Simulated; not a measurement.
# SrLiBr3: properties of a relaxed candidate, part 2 of 2

Aim: for this structure of SrLiBr3, see whether it has a gap, which orbitals make up the states near it and how charge is shared, get the carriers' masses and see how the gap depends on the functional.

DFT PBE, scalar-relativistic, plane waves, PAW. The steps go on from the part before.

### Step 4. Levels beside the edges

The input, input.yaml:

```yaml
crystal:
  lattice:
    - [4.4014000523, 0.0, 0.0]
    - [0.0, 8.638262969, 0.0]
    - [0.0, 0.0, 8.2098748307]
  atoms:
    - { symbol: Li, position: [0.5, 0.3827403305, 0.5536130373] }
    - { symbol: Li, position: [0.5, 0.6172596695, 0.0536130373] }
    - { symbol: Sr, position: [0.0, 0.8908126747, 0.3819026703] }
    - { symbol: Sr, position: [0.0, 0.1091873253, 0.8819026703] }
    - { symbol: Br, position: [0.5, 0.6245675231, 0.3705635933] }
    - { symbol: Br, position: [0.5, 0.3754324769, 0.8705635933] }
    - { symbol: Br, position: [0.0, 0.2426419392, 0.5162801406] }
    - { symbol: Br, position: [0.5, 0.928056168, 0.6775558085] }
    - { symbol: Br, position: [0.5, 0.071943832, 0.1775558085] }
    - { symbol: Br, position: [0.0, 0.7573580608, 0.0162801406] }
basis:
  ecutwfc: 420
kpoints:
  mp_grid: { grid: [6, 4, 4] }
hamiltonian:
  xc: pbe
scf:
  occupations: { method: gaussian, width: 0.02 }
output:
  forces: false
  stress: false
  eigenvalues: true
  eigenstates:
    kpoints:
      - [0.0, -0.5, 0.416667]
      - [0.014010091, -0.5, 0.416667]
      - [-0.014010091, -0.5, 0.416667]
      - [0.0, -0.472503555, 0.416667]
      - [0.0, -0.527496445, 0.416667]
      - [0.0, -0.5, 0.442799843]
      - [0.0, -0.5, 0.390534157]
      - [0.009906631, -0.480557077, 0.416667]
      - [-0.009906631, -0.519442923, 0.416667]
      - [0.009906631, -0.5, 0.435145711]
      - [-0.009906631, -0.5, 0.398188289]
      - [0.0, -0.480557077, 0.435145711]
      - [0.0, -0.519442923, 0.398188289]
      - [0.00808873, -0.48412492, 0.431754804]
      - [-0.00808873, -0.51587508, 0.401579196]
      - [0.0, 0.0, 0.0]
      - [0.014010091, 0.0, 0.0]
      - [-0.014010091, 0.0, 0.0]
      - [0.0, 0.027496445, 0.0]
      - [0.0, -0.027496445, 0.0]
      - [0.0, 0.0, 0.026132843]
      - [0.0, 0.0, -0.026132843]
      - [0.009906631, 0.019442923, 0.0]
      - [-0.009906631, -0.019442923, 0.0]
      - [0.009906631, 0.0, 0.018478711]
      - [-0.009906631, 0.0, -0.018478711]
      - [0.0, 0.019442923, 0.018478711]
      - [0.0, -0.019442923, -0.018478711]
      - [0.00808873, 0.01587508, 0.015087804]
      - [-0.00808873, -0.01587508, -0.015087804]
    e_range: [-5.753994, 5.753994]
checkpoint:
  read: start.run
  write: ck
  compress: false
  write_wavefunctions: false
  write_every: 100000
```

Command:

```console
$ dft run input.yaml --threads 1 --pin off --max-ram 2560MiB --backend cpu --events-out ev --progress --plain --runs-dir out
```

Standard output:

```text
Warning: checkpoint.read: basis.xc_grid differs: saved 2, current 1 (points along each axis for each point of the dense box; where the key is left out runs that use forces, runs that use the stress, dielectric runs by a finite field, finite-displacement phonons, runs of phonons.displacement_patterns under a GGA or a meta-GGA, phonons by method: dfpt, dielectric runs by the response, runs on support functions, runs on PAW files under a meta-GGA or a hybrid on one, runs at kind: all_electron or under a hybrid on a GGA, runs under a text's formulas of a gradient, and runs on PAW files that evaluate rPW86 or Becke's exchange or LYP's correlation can take a finer level, which can go by the root key accuracy; a number is taken as typed: the saved number, typed, holds this deck to the state's level, where the deck is accepted there); the SCF iterates at this deck's level from the saved density; a trajectory continued from that state goes on on another energy surface; basis.xc_grid: 2, typed and accepted, keeps it on the saved one
Warning: RAYON_NUM_THREADS=1 ignored (pool sized by the plan → 1); use --threads N
Engine: dft, aarch64-unknown-linux-gnu
Pseudopotentials: kind: paw
Pseudopotential: Li, paw, valence charge 3, recommended cutoff 420 eV (normal), Li.paw
Pseudopotential: Sr, paw, valence charge 10, recommended cutoff 420 eV (normal), Sr.paw
Pseudopotential: Br, paw, valence charge 7, recommended cutoff 420 eV (normal), Br.paw
Functional definition: PBE
  parameter kappa = 0.804
  parameter beta = 0.06672455060314922
  exchange = pbe_x(kappa = kappa, mu = beta*pi^2/3)
  correlation = pbe_c(beta = beta)
Crystal: 10 atoms, lattice volume = 312.143 Å³
Basis set: ecut = 420 eV, 6125 PW (Γ)
Bands: 44, of which v1, the nominal top of the filled ones, is band 34 counted from 1 (33 counted from 0)
Symmetry: 4 space group operations
Space group: Pmc21 (ITA 26), of the structure as read, at distance tolerance 6.8e-5 Å
k-points: 36 of 96 (time reversal used)
Non-local potential: Li, projectors of the file, l = 0: 3, l = 1: 2, l = 2: 1
Non-local potential: Sr, projectors of the file, l = 0: 3, l = 1: 2, l = 2: 2
Non-local potential: Br, projectors of the file, l = 0: 2, l = 1: 2, l = 2: 2
PAW form: soft (Blöchl's): semilocal exchange-correlation on the pseudo side does not see the compensation charge
PAW one-centre angular grid: Li, 110 points (default); XC on 64 Gauss nodes
PAW one-centre angular grid: Sr, 110 points (default); XC on 64 Gauss nodes
PAW one-centre angular grid: Br, 110 points (default); XC on 64 Gauss nodes
Initial density: read from a saved state, or passed on in memory by an earlier SCF of this step, an earlier step, the calling program or the single point that the run made first
Initial wavefunctions: pseudopotential atomic-orbital guess
Functional: x = pbe(κ = 0.804, μ = 0.2195149727645171), c = pbe(β = 0.06672455060314922)
iter 1 solved again at ethr=2.46e-7 eV; its pass at ethr=3.10e-3 eV (dr2=1.67e-4 eV) is discarded
SCF iter   1: F=—  HF=-24215.777187 eV  |F-HF|=—  |Δ(HF+E_count)|=         —  Δρ=2.52e-6  dr2=1.86e-8  ethr=2.46e-7  ⟨swp⟩=4.7  Hψ=15924  notcnv=0
eigensolver tolerance schedule: the retry pair's looser diagonalisation over-reported the residual by 8973.56 of it (diagonalisation noise at 2.46 of the residual, at the tolerance the schedule requests for it); recorded, not acted on — ethr = c·dr2/N_el stays at c = 1.0e-1
preconditioner: auto → Resta (q_TF=auto, 2.116 Å⁻¹)  ε∞=2.7  [insulator: Δε(μ)=4.263 eV  Ē_g=12.539 eV  σ=0.020 eV  W_gap=1.00  n_scr=50 (ndim 8)  ℏωp=16.3 eV  f_vac=0.093  D(μ)=0.00/eV (n_scr^D=0)  ε∞_Penn≈2.7]
SCF iter   2: F=—  HF=-24215.777081 eV  |F-HF|=—  |Δ(HF+E_count)|=   1.06e-4  Δρ=1.31e-6  dr2=4.93e-9  ethr=2.74e-11  ⟨swp⟩=8.7  Hψ=7059  notcnv=0
SCF iter   3: F=-24215.777081 eV  HF=-24215.777081 eV  |F-HF|=2.71e-9  |Δ(HF+E_count)|=   1.02e-8  Δρ=5.28e-7  dr2=1.09e-9  ethr=7.25e-12  ⟨swp⟩=1.0  Hψ=4516  notcnv=0
SCF 1 converged in 3 iterations: F = -24215.777081 eV  dr2 = 1.09e-9
NSCF: frozen V_eff on 30 k-points
SCF converged after 3 iterations
Free energy (F): -24215.777081 eV
Harris-Foulkes:  -24215.777081 eV  (|F-HF|=2.71e-9)
Internal energy: -24215.777081 eV  (E = F + TS)
E sigma→0 (E₀):  -24215.777081 eV
Fermi energy:    4.127414 eV
--- Per-component energies (eV) ---
  E_band       = -564.316688
  E_kinetic    = 1334.744051
  E_local      = -3450.108180  (includes V_loc(G=0)·N_el)
  E_nonlocal   = 758.910192
  E_hartree    = 972.595104
  E_xc         = -1958.139225
  E_vxc        = -976.823083  (∫ρ·V_xc dr)
  E_paw        = -18910.920434  (= ΣΔE_a)
  E_vpaw       = -176.229473  (= ΣTr[D̂ρ^β])
  E_aug_tail   = 0.000023  (compensation charges beyond the density's cutoff)
  E_ewald      = -2962.858613
  E_smearing   = -0.000000  (= −TS)
  E_closure    = 0.000000  (closes the sum)
  Σ components = -24215.777081   (vs F -24215.777081, Δ=0.00e0)
--- Band table (eV; the first three rows and the last of 36) ---
  k-point 0: bands = ["-42.1576", "-42.1575", "-31.7346", "-31.7320", "-13.8666", "-13.7871", "-13.7685", "-13.7119", "-13.7040", "-13.6926", "-11.2703", "-10.9535", "-10.8544", "-10.8488", "-10.7734", "-10.6916", "-0.6409", "-0.3103", "-0.1322", "0.4147", "0.5310", "0.5420", "0.6857", "0.6955", "0.8151", "0.9085", "0.9287", "1.0197", "1.3312", "1.5155", "1.5285", "1.6287", "1.8386", "1.9452", "6.2586", "6.5407", "7.1327", "7.5956", "7.6605", "7.9862", "8.3066", "8.4548", "8.5316", "8.8185"]
  k-point 1: bands = ["-42.1575", "-42.1575", "-31.7342", "-31.7323", "-13.8581", "-13.8022", "-13.7581", "-13.7178", "-13.7024", "-13.6943", "-11.2247", "-10.9986", "-10.8628", "-10.8563", "-10.7495", "-10.6999", "-0.5808", "-0.2915", "0.0260", "0.2116", "0.4069", "0.5460", "0.6493", "0.6499", "0.8968", "0.9420", "1.0017", "1.0578", "1.3904", "1.4218", "1.4718", "1.5998", "1.8754", "1.8941", "6.5078", "6.7958", "7.0962", "7.6080", "7.6129", "8.0714", "8.1481", "8.4130", "8.5891", "8.7388"]
  k-point 2: bands = ["-42.1575", "-42.1575", "-31.7333", "-31.7333", "-13.8333", "-13.8333", "-13.7358", "-13.7358", "-13.6983", "-13.6983", "-11.1133", "-11.1133", "-10.8620", "-10.8620", "-10.7206", "-10.7206", "-0.3999", "-0.3999", "0.1386", "0.1386", "0.4438", "0.4438", "0.5887", "0.5887", "0.9682", "0.9682", "1.0600", "1.0600", "1.3292", "1.3292", "1.5097", "1.5097", "1.9124", "1.9124", "6.8689", "6.8689", "7.4788", "7.4788", "7.6792", "7.6792", "8.2683", "8.2683", "8.5354", "8.5354"]
  k-point 35: bands = ["-42.1574", "-42.1574", "-31.7297", "-31.7297", "-13.8602", "-13.8602", "-13.7663", "-13.7663", "-13.7039", "-13.7039", "-10.9557", "-10.9557", "-10.8632", "-10.8632", "-10.7636", "-10.7636", "-0.4273", "-0.4273", "-0.2481", "-0.2481", "0.1525", "0.1525", "0.4076", "0.4076", "0.6411", "0.6411", "0.9749", "0.9749", "1.2971", "1.2971", "1.5708", "1.5708", "1.6158", "1.6158", "7.5499", "7.5499", "8.1669", "8.1669", "8.4285", "8.4285", "8.4829", "8.4829", "9.0465", "9.0465"]
```

It took 75 s on 1 thread of Arm Neoverse V2, shared host; peak memory 0.6 GiB.

The search puts the valence top at k = (0.000, -0.500, 0.417) and the conduction bottom at (0.000, 0.000, 0.000), 4.25 eV apart.

Effective masses from the curvature, by central differences over 0.02 1/Å, in electron masses along Cartesian directions (n/a: flat, of the wrong sign, or not an extremum):

```
 carrier  band     x     y     z  [110]  [101]  [011]  [111]
    hole    34  1.73  4.67  2.04   2.53   1.88   2.84   2.34
electron    35  0.31  0.50  0.42   0.39   0.36   0.46   0.40
```

### Step 5. The same geometry with r2SCAN

The input, input.yaml:

```yaml
crystal:
  lattice:
    - [4.4014000523, 0.0, 0.0]
    - [0.0, 8.638262969, 0.0]
    - [0.0, 0.0, 8.2098748307]
  atoms:
    - { symbol: Li, position: [0.5, 0.3827403305, 0.5536130373] }
    - { symbol: Li, position: [0.5, 0.6172596695, 0.0536130373] }
    - { symbol: Sr, position: [0.0, 0.8908126747, 0.3819026703] }
    - { symbol: Sr, position: [0.0, 0.1091873253, 0.8819026703] }
    - { symbol: Br, position: [0.5, 0.6245675231, 0.3705635933] }
    - { symbol: Br, position: [0.5, 0.3754324769, 0.8705635933] }
    - { symbol: Br, position: [0.0, 0.2426419392, 0.5162801406] }
    - { symbol: Br, position: [0.5, 0.928056168, 0.6775558085] }
    - { symbol: Br, position: [0.5, 0.071943832, 0.1775558085] }
    - { symbol: Br, position: [0.0, 0.7573580608, 0.0162801406] }
basis:
  ecutwfc: 500
kpoints:
  mp_grid: { grid: [6, 4, 4] }
  band_path:
    path:
      - [[0.0, 0.0, 0.0], [0.5, 0.0, 0.0], [0.5, 0.5, 0.0], [0.0, 0.5, 0.0], [0.0, 0.0, 0.0], [0.0, 0.0, 0.5], [0.5, 0.0, 0.5], [0.5, 0.5, 0.5], [0.0, 0.5, 0.5], [0.0, 0.0, 0.5]]
      - [[0.5, 0.0, 0.0], [0.5, 0.0, 0.5]]
      - [[0.0, 0.5, 0.0], [0.0, 0.5, 0.5]]
      - [[0.5, 0.5, 0.0], [0.5, 0.5, 0.5]]
    npoints: 14
hamiltonian:
  xc: r2scan
scf:
  occupations: { method: gaussian, width: 0.02 }
  n_extra_bands: 25
output:
  forces: true
  stress: true
  eigenvalues: true
  populations: true
  dos: { projected: true, de: 0.02, nscf_kmesh: { grid: [9, 6, 6] } }
  bader: true
  write_density: true
  write_potential: true
  elf: true
  volumetric_format: npy
```

Command:

```console
$ dft run input.yaml --threads 1 --pin off --max-ram 2560MiB --backend cpu --events-out ev --progress --plain --runs-dir out
```

Standard output:

```text
Warning: RAYON_NUM_THREADS=1 ignored (pool sized by the plan → 1); use --threads N
scf.n_extra_bands = 25 over 34 filled bands (N_el = 68.0): the run solves 59 bands
[... 2 set-up lines as earlier in the session ...]
Pseudopotential: Li, paw, valence charge 3, recommended cutoff 500 eV (meta_gga), Li.paw
Pseudopotential: Sr, paw, valence charge 10, recommended cutoff 500 eV (meta_gga), Sr.paw
Pseudopotential: Br, paw, valence charge 7, recommended cutoff 500 eV (meta_gga), Br.paw
Functional definition: r2SCAN
  parameter k0 = 0.174
  parameter k1 = 0.065
  parameter a1 = 4.9479
  exchange = r2scan_x(k0 = k0, k1 = k1, a1 = a1)
  correlation = r2scan_c
Crystal: 10 atoms, lattice volume = 312.143 Å³
Basis set: ecut = 500 eV, 7875 PW (Γ), exchange–correlation on 144×256×240 points (64 copies of the dense FFT grid, shifted against one another)
Bands: 59, of which v1, the nominal top of the filled ones, is band 34 counted from 1 (33 counted from 0)
[... 2 set-up lines as earlier in the session ...]
k-points: 36 of 96 (time reversal used)
[... 4 set-up lines as earlier in the session ...]
PAW frozen core: Sr, regenerated for the run's functional (the file was generated under x = pbe(κ = 0.804, μ = 0.2195149727645171), c = pbe(β = 0.06672455060314922))
PAW frozen core: Br, regenerated for the run's functional (the file was generated under x = pbe(κ = 0.804, μ = 0.2195149727645171), c = pbe(β = 0.06672455060314922))
PAW one-centre angular grid: Li, 302 points (default); XC on 327 of its mesh's 2665 points in the sphere
PAW one-centre angular grid: Sr, 302 points (default); XC on 160 Gauss nodes
PAW one-centre angular grid: Br, 302 points (default); XC on 160 Gauss nodes
[... 2 set-up lines as earlier in the session ...]
Functional: x = r2scan, c = r2scan; τ floored in thin density (d = 2e-4 eV/Å³)
SCF iter   1: F=—  HF=-24298.725596 eV  |F-HF|=—  |Δ(HF+E_count)|=         —  Δρ=2.51e-3  dr2=3.67e-2  dr2_τ=2.33e-2  ethr=1.77e-3  ⟨swp⟩=11.5  Hψ=13482  notcnv=0  defer=201
preconditioner: auto → Resta (q_TF=auto, 2.116 Å⁻¹)  ε∞=2.2  [insulator: Δε(μ)=4.972 eV  Ē_g=15.038 eV  σ=0.020 eV  W_gap=1.00  n_scr=50 (ndim 8)  ℏωp=16.3 eV  f_vac=0.092  D(μ)=0.00/eV (n_scr^D=0)  ε∞_Penn≈2.2]
SCF iter   2: F=—  HF=-24298.839383 eV  |F-HF|=—  |Δ(HF+E_count)|=   1.14e-1  Δρ=1.37e-3  dr2=7.91e-3  dr2_τ=5.10e-4  ethr=5.39e-5  ⟨swp⟩=3.0  Hψ=4112  notcnv=0  defer=680
SCF iter   3: F=—  HF=-24298.839899 eV  |F-HF|=—  |Δ(HF+E_count)|=   5.16e-4  Δρ=2.75e-4  dr2=2.04e-4  dr2_τ=2.40e-5  ethr=1.16e-5  ⟨swp⟩=3.1  Hψ=3042  notcnv=0  defer=680
SCF iter   4: F=—  HF=-24298.840037 eV  |F-HF|=—  |Δ(HF+E_count)|=   1.39e-4  Δρ=5.07e-5  dr2=8.85e-6  dr2_τ=2.24e-6  ethr=3.01e-7  ⟨swp⟩=2.1  Hψ=2548  notcnv=0  defer=680
SCF iter   5: F=—  HF=-24298.840142 eV  |F-HF|=—  |Δ(HF+E_count)|=   1.05e-4  Δρ=1.17e-5  dr2=6.31e-7  dr2_τ=6.81e-8  ethr=1.30e-8  ⟨swp⟩=2.7  Hψ=2587  notcnv=0  defer=680
SCF iter   6: F=-24298.840143 eV  HF=-24298.840143 eV  |F-HF|=1.44e-8  |Δ(HF+E_count)|=   3.18e-7  Δρ=3.07e-6  dr2=5.04e-8  dr2_τ=2.05e-9  ethr=1.47e-10  ⟨swp⟩=20.4  Hψ=19673  notcnv=0
SCF 1 converged in 6 iterations: F = -24298.840143 eV  dr2 = 5.04e-8
NSCF: frozen V_eff on 172 k-points
NSCF: frozen V_eff on 80 k-points
```

Run time: 9.3 min. Hardware: 1 thread of Arm Neoverse V2, shared host.

Time ran out before the run ended; nothing from it is used below.

### Step 6. What came out

What follows sums up all 2 parts.

```
                                     quantity                                          value
                                          gap                  4.25 eV, indirect on the path
                                Bader charges        Li +0.89, Sr +1.57, Br -0.83 to -0.79 e
                            gap over the zone                              4.25 eV, indirect
valence top, conduction bottom (fractional k)  (0.000, -0.500, 0.417), (0.000, 0.000, 0.000)
                                  hole masses   1.73 to 4.67 m0 along the directions sampled
                              electron masses   0.31 to 0.50 m0 along the directions sampled
```

In words: The gap is 4.25 eV, with the valence top between Y and T and the conduction bottom at Γ on the path. Of the projected weight, the top eV of the valence band is Br 4p (99 %). By Bader's charges (1.6 e at most) the bonding is largely ionic. ELF agrees: its highest values form a closed shell around Br. The curvatures give 0.31 to 0.50 m0 for electrons and 1.73 to 4.67 m0 for holes. These cover the sampled directions only.
